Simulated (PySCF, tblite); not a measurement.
# C₅H₁₃GeN: geometry, infrared bands and NMR shifts

Aim: predict the infrared bands and NMR shifts of C₅H₁₃GeN (`NCC[C@@H]1C[CH2][GeH2]1`).

Programs: tblite 0.8.0 and PySCF 2.14.0, with density-fitted response routines of our own. Each step states its level of theory. These are calculated values for one molecule in the gas phase, unless marked as measured. Atoms are numbered from 0 throughout.

## 1. The molecule as given

20 atoms, charge 0, multiplicity 1; geometry from: force field or distance geometry start.

Bonds of the start (Å): N0–C1 1.44, C1–C2 1.53, C2–C3 1.51, C3–C4 1.51, C4–C5 1.52, C5–Ge6 1.94, Ge6–C3 1.93, N0–H7 1.03, N0–H8 1.02, C1–H9 1.13, C1–H10 1.09, C2–H11 1.13, C2–H12 1.11, C3–H13 1.12, C4–H14 1.12, C4–H15 1.09, C5–H16 1.09, C5–H17 1.13, Ge6–H18 1.51, Ge6–H19 1.54.

## 2. Geometry optimisation with GFN2-xTB

What the job is given:

```
{"job": {"kind": "relax", "xc": "GFN2-xTB", "basis": "xTB"}, "charge": 0, "multiplicity": 1}
N      2.374500     0.879800     0.449400
C      1.949500     0.132400    -0.711300
C      0.908900    -0.876000    -0.233800
C     -0.258400    -0.116300     0.338900
C     -1.409300    -0.932700     0.872900
C     -2.261100     0.320100     0.710800
Ge    -1.460500     0.485100    -1.047800
H      1.940900     1.811800     0.561900
H      3.375700     0.869600     0.661900
H      2.824500    -0.493000    -1.051500
H      1.618000     0.721700    -1.560000
H      0.556300    -1.464300    -1.133800
H      1.370200    -1.565100     0.507600
H      0.117300     0.664900     1.044200
H     -1.778500    -1.656300     0.098800
H     -1.327600    -1.343900     1.879700
H     -3.344000     0.181100     0.750900
H     -2.001700     1.137200     1.443400
H     -1.267800     1.883500    -1.591400
H     -1.932100    -0.628800    -1.993700
```

Started as:

```bash
OMP_NUM_THREADS=1 python probes_run.py task.json out
```

This one command runs all jobs of the session in turn.

Output:

```text
step      E/eV     max force
  0    -600.68392    3.164
  1    -601.05895    1.413
  2    -601.25918    1.197
  3    -601.42623    1.021
  4    -601.54900    0.808
  5    -601.62945    0.692
  6    -601.69648    0.627
  7    -601.74394    0.493
  8    -601.77275    0.399
  9    -601.79117    0.288
 10    -601.80544    0.322
 11    -601.82114    0.310
 12    -601.83835    0.349
 13    -601.85375    0.272
 14    -601.86499    0.218
 15    -601.87310    0.197
 16    -601.88008    0.197
 17    -601.88806    0.228
 18    -601.89788    0.257
 19    -601.90926    0.258
 20    -601.92194    0.252
 21    -601.93577    0.273
 22    -601.94933    0.276
 23    -601.96122    0.285
 24    -601.97240    0.266
 25    -601.98373    0.250
 26    -601.99446    0.265
 27    -602.00381    0.221
 28    -602.01213    0.277
 29    -602.02070    0.273
 30    -602.02953    0.260
 31    -602.03628    0.202
 32    -602.04017    0.143
 33    -602.04290    0.122
 34    -602.04546    0.166
 35    -602.04803    0.211
 36    -602.05114    0.145
 37    -602.05540    0.138
 38    -602.05802    0.114
 39    -602.06057    0.125
 40    -602.06278    0.117
 41    -602.06502    0.114
 42    -602.06724    0.115
 43    -602.06938    0.112
 44    -602.07133    0.102
 45    -602.07327    0.086
 46    -602.07557    0.107
 47    -602.07816    0.136
 48    -602.08075    0.119
 49    -602.08309    0.118
 50    -602.08578    0.137
 51    -602.08857    0.134
 52    -602.09112    0.127
 53    -602.09265    0.088
 54    -602.09403    0.079
 55    -602.09528    0.105
 56    -602.09656    0.120
 57    -602.09763    0.092
 58    -602.09865    0.067
 59    -602.09967    0.085
 60    -602.10095    0.116
 61    -602.10230    0.096
 62    -602.10368    0.086
 63    -602.10499    0.089
 64    -602.10647    0.130
 65    -602.10781    0.134
 66    -602.10961    0.114
 67    -602.11154    0.115
 68    -602.11373    0.094
 69    -602.11563    0.118
 70    -602.11758    0.087
 71    -602.11869    0.054
 72    -602.11938    0.055
 73    -602.11994    0.061
 74    -602.12051    0.062
 75    -602.12096    0.042
 76    -602.12126    0.036
 77    -602.12145    0.028
 78    -602.12158    0.026
 79    -602.12168    0.025
 80    -602.12178    0.022
 81    -602.12190    0.028
 82    -602.12203    0.028
 83    -602.12216    0.024
 84    -602.12227    0.024
 85    -602.12239    0.028
 86    -602.12251    0.034
 87    -602.12260    0.027
 88    -602.12266    0.016
 89    -602.12271    0.016
 90    -602.12277    0.027
 91    -602.12286    0.035
 92    -602.12294    0.032
 93    -602.12300    0.022
 94    -602.12305    0.016
 95    -602.12310    0.021
 96    -602.12317    0.030
 97    -602.12323    0.029
 98    -602.12328    0.020
 99    -602.12333    0.021
100    -602.12340    0.025
101    -602.12349    0.033
102    -602.12360    0.035
103    -602.12370    0.025
104    -602.12381    0.027
105    -602.12393    0.027
106    -602.12405    0.038
107    -602.12416    0.038
108    -602.12426    0.033
109    -602.12436    0.035
110    -602.12445    0.026
111    -602.12451    0.017
112    -602.12455    0.014
113    -602.12458    0.015
114    -602.12461    0.015
115    -602.12466    0.023
116    -602.12472    0.025
117    -602.12476    0.016
118    -602.12479    0.011
119    -602.12482    0.013
120    -602.12486    0.019
121    -602.12493    0.026
122    -602.12502    0.026
123    -602.12512    0.025
124    -602.12520    0.024
125    -602.12530    0.025
126    -602.12540    0.028
127    -602.12551    0.024
128    -602.12562    0.032
129    -602.12573    0.038
130    -602.12585    0.035
131    -602.12599    0.024
132    -602.12610    0.023
133    -602.12618    0.026
134    -602.12624    0.025
135    -602.12630    0.021
136    -602.12634    0.020
137    -602.12638    0.018
138    -602.12641    0.011
139    -602.12642    0.008
```

Step by step: (not every step is listed)

| step | energy from step 0 (eV) | largest force (eV/Å) |
| --- | --- | --- |
| 0 | 0.0000 | 3.1638 |
| 1 | -0.3750 | 1.4128 |
| 2 | -0.5753 | 1.1967 |
| 3 | -0.7423 | 1.0208 |
| 4 | -0.8651 | 0.8079 |
| 5 | -0.9455 | 0.6916 |
| 6 | -1.0126 | 0.6265 |
| 7 | -1.0600 | 0.4933 |
| 8 | -1.0888 | 0.3987 |
| 20 | -1.2380 | 0.2521 |
| 32 | -1.3563 | 0.1429 |
| 44 | -1.3874 | 0.1020 |
| 56 | -1.4126 | 0.1195 |
| 68 | -1.4298 | 0.0941 |
| 80 | -1.4379 | 0.0222 |
| 92 | -1.4390 | 0.0316 |
| 104 | -1.4399 | 0.0271 |
| 116 | -1.4408 | 0.0248 |
| 128 | -1.4417 | 0.0319 |
| 134 | -1.4423 | 0.0253 |
| 135 | -1.4424 | 0.0207 |
| 136 | -1.4424 | 0.0204 |
| 137 | -1.4425 | 0.0176 |
| 138 | -1.4425 | 0.0110 |
| 139 | -1.4425 | 0.0075 |

Distances of close pairs at the start and the end, largest changes first:

| bond | before (Å) | after (Å) | change (Å) |
| --- | --- | --- | --- |
| C4–Ge6 | 2.388 | 2.506 | +0.118 |
| C3–Ge6 | 1.931 | 2.005 | +0.074 |
| C5–Ge6 | 1.939 | 1.990 | +0.051 |
| C5–H17 | 1.128 | 1.089 | -0.038 |
| C2–H11 | 1.132 | 1.093 | -0.038 |
| C1–H9 | 1.128 | 1.094 | -0.034 |
| C3–C4 | 1.509 | 1.542 | +0.033 |
| C4–H14 | 1.122 | 1.091 | -0.031 |

The next job starts from the end point, and lists it.

## 3. Infrared spectrum with GFN2-xTB

What the job is given:

```
{"job": {"kind": "ir", "xc": "GFN2-xTB", "basis": "xTB"}, "charge": 0, "multiplicity": 1}
N      2.707069     0.818698     0.141896
C      2.015622    -0.108779    -0.734203
C      0.973575    -0.920250     0.032266
C     -0.204579    -0.070335     0.470218
C     -1.451478    -0.835128     0.957621
C     -2.587431     0.089977     0.482813
Ge    -1.356925     0.877669    -0.868595
H      2.060870     1.516779     0.494876
H      3.437440     1.306098    -0.365000
H      2.767749    -0.784920    -1.150618
H      1.499609     0.392203    -1.579984
H      0.614612    -1.718607    -0.622893
H      1.451246    -1.378523     0.901317
H      0.111207     0.628335     1.248829
H     -1.514568    -1.793982     0.440598
H     -1.458561    -1.032903     2.030314
H     -3.492474    -0.431327     0.180485
H     -2.854693     0.810986     1.254185
H     -1.291852     2.381632    -1.070200
H     -1.431586     0.263055    -2.246961
```

Output:

```text
mode    cm-1     km/mol
  1      44.3      1.41
  2      94.5      0.72
  3     136.9      3.81
  4     143.0      1.59
  5     248.5     31.37
  6     295.2     30.65
  7     317.9     10.56
  8     389.6     18.51
  9     412.7     15.80
 10     477.5      3.72
 11     497.1      5.96
 12     555.3    172.04
 13     576.5     80.29
 14     630.8     30.97
 15     745.7     54.38
 16     814.9    257.33
 17     848.3      6.23
 18     886.5     28.51
 19     907.4     96.97
 20     948.1     35.89
 21     974.2      2.50
 22    1015.2      0.55
 23    1032.7     27.31
 24    1064.1      0.52
 25    1097.1      4.87
 26    1132.0     12.70
 27    1145.7      6.45
 28    1162.5      6.64
 29    1168.4     29.11
 30    1209.2      0.87
 31    1240.9      1.40
 32    1259.5      0.30
 33    1288.6      9.73
 34    1306.7      0.33
 35    1343.9      0.65
 36    1369.4     21.14
 37    1454.2      0.69
 38    1470.3      2.85
 39    1475.4      0.56
 40    1500.3      0.63
 41    1565.4     31.03
 42    1834.7    384.10
 43    1944.6    545.41
 44    2734.6    149.59
 45    2930.1     27.68
 46    2951.6     25.90
 47    2958.3     46.79
 48    2964.3     50.23
 49    2971.5     32.00
 50    2981.6     77.06
 51    2982.9     89.71
 52    3000.1     54.07
 53    3389.2     10.14
 54    3419.4     12.69
```

Which atoms move in the most intense modes:

| cm⁻¹ | km/mol | atoms |
| --- | --- | --- |
| 555 | 172.0 | H19 64 %, H18 18 % |
| 576 | 80.3 | C3 36 %, H18 28 % |
| 815 | 257.3 | H19 48 %, H18 44 % |
| 907 | 97.0 | H17 12 %, H15 11 % |
| 1835 | 384.1 | H18 77 %, H19 22 % |
| 1945 | 545.4 | H19 76 %, H18 22 % |
| 2735 | 149.6 | H10 93 % |
| 2983 | 89.7 | H17 65 %, H15 21 % |

## 4. Nuclear shieldings: PBE0/pcSseg-1

Same as in step 3 but for these lines:

```diff
@@ -1,2 +1,2 @@
-{"job": {"kind": "ir", "xc": "GFN2-xTB", "basis": "xTB"}, "charge": 0, "multiplicity": 1}
+{"job": {"kind": "nmr", "xc": "PBE0", "basis": "pcSseg-1"}, "charge": 0, "multiplicity": 1}
 N      2.707069     0.818698     0.141896
```

With the program's defaults for keys left out, this is: GIAO PBE0/pcSseg-1 NMR shielding, non-relativistic, gas phase.

Output:

```text
coarse grid: 70576 points
cycle   1  E = -2329.1536606769  dE = -5.339e-03  |g| = 9.652e-01  |ddm| = 3.991e+00
cycle   2  E = -2329.0780258129  dE =  7.563e-02  |g| = 1.083e+00  |ddm| = 1.315e+00
cycle   3  E = -2329.2516780563  dE = -1.737e-01  |g| = 1.295e-01  |ddm| = 9.021e-01
cycle   4  E = -2329.2555310359  dE = -3.853e-03  |g| = 5.177e-02  |ddm| = 1.684e-01
cycle   5  E = -2329.2561358011  dE = -6.048e-04  |g| = 7.360e-03  |ddm| = 5.101e-02
cycle   6  E = -2329.2561479085  dE = -1.211e-05  |g| = 2.256e-03  |ddm| = 9.733e-03
cycle   7  E = -2329.2561489364  dE = -1.028e-06  |g| = 5.818e-04  |ddm| = 2.368e-03
final grid: 149912 points
cycle   8  E = -2329.2562564111  dE = -3.973e-08  |g| = 7.569e-04  |ddm| = 2.316e-03
cycle   9  E = -2329.2562563060  dE =  1.051e-07  |g| = 1.045e-03  |ddm| = 1.563e-03
cycle  10  E = -2329.2562565345  dE = -2.285e-07  |g| = 4.893e-05  |ddm| = 8.892e-04
cycle  11  E = -2329.2562565351  dE = -5.771e-10  |g| = 1.400e-05  |ddm| = 6.285e-05
converged SCF energy = -2329.2562565351

GIAO shielding tensors (ppm)
atom      isotropic    diamagn.    paramagn.     s11        s22        s33       span
  0 N      230.500     314.178     -83.678    199.768    237.856    253.875     54.107
  1 C      137.888     246.626    -108.738    127.373    136.311    149.981     22.608
  2 C      146.339     244.592     -98.253    131.515    143.887    163.616     32.100
  3 C      145.102     249.377    -104.274     97.684    166.170    171.453     73.768
  4 C      151.607     248.167     -96.560    130.746    150.032    174.042     43.296
  5 C      172.735     253.062     -80.326    149.560    175.309    193.337     43.777
  6 Ge    1457.926    2756.934   -1299.008   1392.409   1418.918   1562.451    170.042
  7 H       31.359      32.939      -1.580     22.922     32.926     38.228     15.306
  8 H       30.969      29.096       1.874     23.619     27.345     41.943     18.324
  9 H       28.799      29.149      -0.350     23.696     28.026     34.675     10.979
 10 H       28.871      31.814      -2.943     24.850     28.635     33.128      8.278
 11 H       30.334      31.853      -1.519     25.754     30.365     34.882      9.128
 12 H       29.704      30.273      -0.569     25.701     27.679     35.731     10.030
 13 H       29.035      33.546      -4.511     25.347     30.077     31.680      6.333
 14 H       29.681      31.946      -2.265     25.948     29.193     33.901      7.953
 15 H       29.205      30.481      -1.276     24.257     26.944     36.416     12.159
 16 H       30.192      29.809       0.383     25.634     26.273     38.668     13.035
 17 H       29.965      30.549      -0.584     26.419     26.990     36.485     10.066
 18 H       26.848      29.615      -2.766     20.770     21.445     38.331     17.561
 19 H       27.236      30.078      -2.842     21.812     22.528     37.368     15.556
```

It took 72 s on 1 thread of Arm Neoverse N1, shared host; peak memory 1 GiB.

Shifts follow as δ = σ(reference) − σ, with reference shieldings (ppm) from runs at the same level and on the same kind of geometry: ¹H TMS 31.72, ¹³C TMS 186.9, ¹⁵N NH3 267.7, ⁷³Ge GeMe4 1331. The references are single molecules in the gas phase, so shifts against H2O, NH3, PH3, H3PO4 or CFCl3 are not on the usual liquid scales and can be off by tens of ppm. Atoms listed in one row are averaged.

| atoms | environment | σ (ppm) | δ (ppm) |
| --- | --- | --- | --- |
| C1 | sp3 CH2 bonded to N | 137.9 | 49.0 |
| C3 | sp3 CH bonded to Ge | 145.1 | 41.8 |
| C2 | sp3 CH2 | 146.3 | 40.6 |
| C4 | sp3 CH2 in a ring | 151.6 | 35.3 |
| C5 | sp3 CH2 bonded to Ge | 172.7 | 14.2 |
| H18 | hydrogen on a germanium bonded to 2 C, in a 4-membered ring | 26.85 | 4.87 |
| H19 | hydrogen on a germanium bonded to 2 C, in a 4-membered ring | 27.24 | 4.48 |
| H9 | hydrogen on an sp3 CH2 bonded to N | 28.80 | 2.92 |
| H10 | hydrogen on an sp3 CH2 bonded to N | 28.87 | 2.85 |
| H13 | hydrogen on an sp3 CH bonded to Ge | 29.03 | 2.68 |
| H15 | hydrogen on an sp3 CH2 in a ring | 29.21 | 2.51 |
| H14 | hydrogen on an sp3 CH2 in a ring | 29.68 | 2.04 |
| H12 | hydrogen on an sp3 CH2 | 29.70 | 2.01 |
| H17 | hydrogen on an sp3 CH2 bonded to Ge | 29.96 | 1.75 |
| H16 | hydrogen on an sp3 CH2 bonded to Ge | 30.19 | 1.53 |
| H11 | hydrogen on an sp3 CH2 | 30.33 | 1.38 |
| H7, H8 | hydrogen on an amine nitrogen | 31.16 | 0.55 |
| N0 | amine nitrogen | 230.5 | 37.2 |
| Ge6 | germanium bonded to 2 C, 2 H, in a 4-membered ring | 1458 | -127 |

The run also stored atomic charges by several schemes (e):

| atoms | Mulliken | IAO | Hirshfeld | ESP fit |
| --- | --- | --- | --- | --- |
| N0 | -0.45 | -0.58 | -0.24 | -0.90 |
| C1 | -0.08 | -0.13 | -0.03 | 0.36 |
| C2 | -0.11 | -0.25 | -0.08 | -0.57 |
| C3 | -0.56 | -0.32 | -0.09 | 0.14 |
| C4 | -0.12 | -0.25 | -0.08 | -0.03 |
| C5 | -0.43 | -0.50 | -0.16 | -0.42 |
| Ge6 | 0.37 | 0.55 | 0.32 | 0.29 |

Mayer bond orders: N0–C1 1.02, C1–C2 1.05, C2–C3 0.99, C3–C4 0.97, C4–C5 0.99, C5–Ge6 0.97, Ge6–C3 0.92.

Ring of atoms C3, C4, C5, Ge6: NICS(0) -1.1, NICS(1) -1.2, NICS(1)zz 5.5 ppm (means of both faces).

## 5. Results

| quantity | value |
| --- | --- |
| strongest single infrared mode (GFN2-xTB) | 1945 cm⁻¹, 545 km/mol |
| zero-point energy (GFN2-xTB) | 104.8 kcal/mol |
| ¹³C shifts against TMS (PBE0/pcSseg-1) | 49.0, 41.8, 40.6, 35.3, 14.2 ppm |
| ¹H shifts against TMS (PBE0/pcSseg-1, means over atoms taken as alike) | 4.87, 4.48, 2.92, 2.85, 2.68, 2.51, 2.04, 2.01, 1.75, 1.53, 1.38, 0.55 ppm |
| ¹⁵N shifts against NH3 (PBE0/pcSseg-1) | 37.2 ppm |
| ⁷³Ge shifts against GeMe4 (PBE0/pcSseg-1) | -127 ppm |

What this shows: All 54 modes are real, so the xTB geometry is a minimum. The strongest single mode, at 1945 cm⁻¹, moves mainly H19. Unscaled tight-binding wavenumbers are off by several per cent, some by more. Its intensities can rank the bands wrongly. The most deshielded carbon is C1 (sp3 CH2 bonded to N), at 49.0 ppm: pulled downfield by the heteroatom. At PBE0/pcSseg-1: Shielding is most anisotropic at Ge6 (span 170 ppm, paramagnetic term -1299 ppm). Spin-orbit coupling is left out, which matters for shieldings and couplings at and beside the heavy atoms.
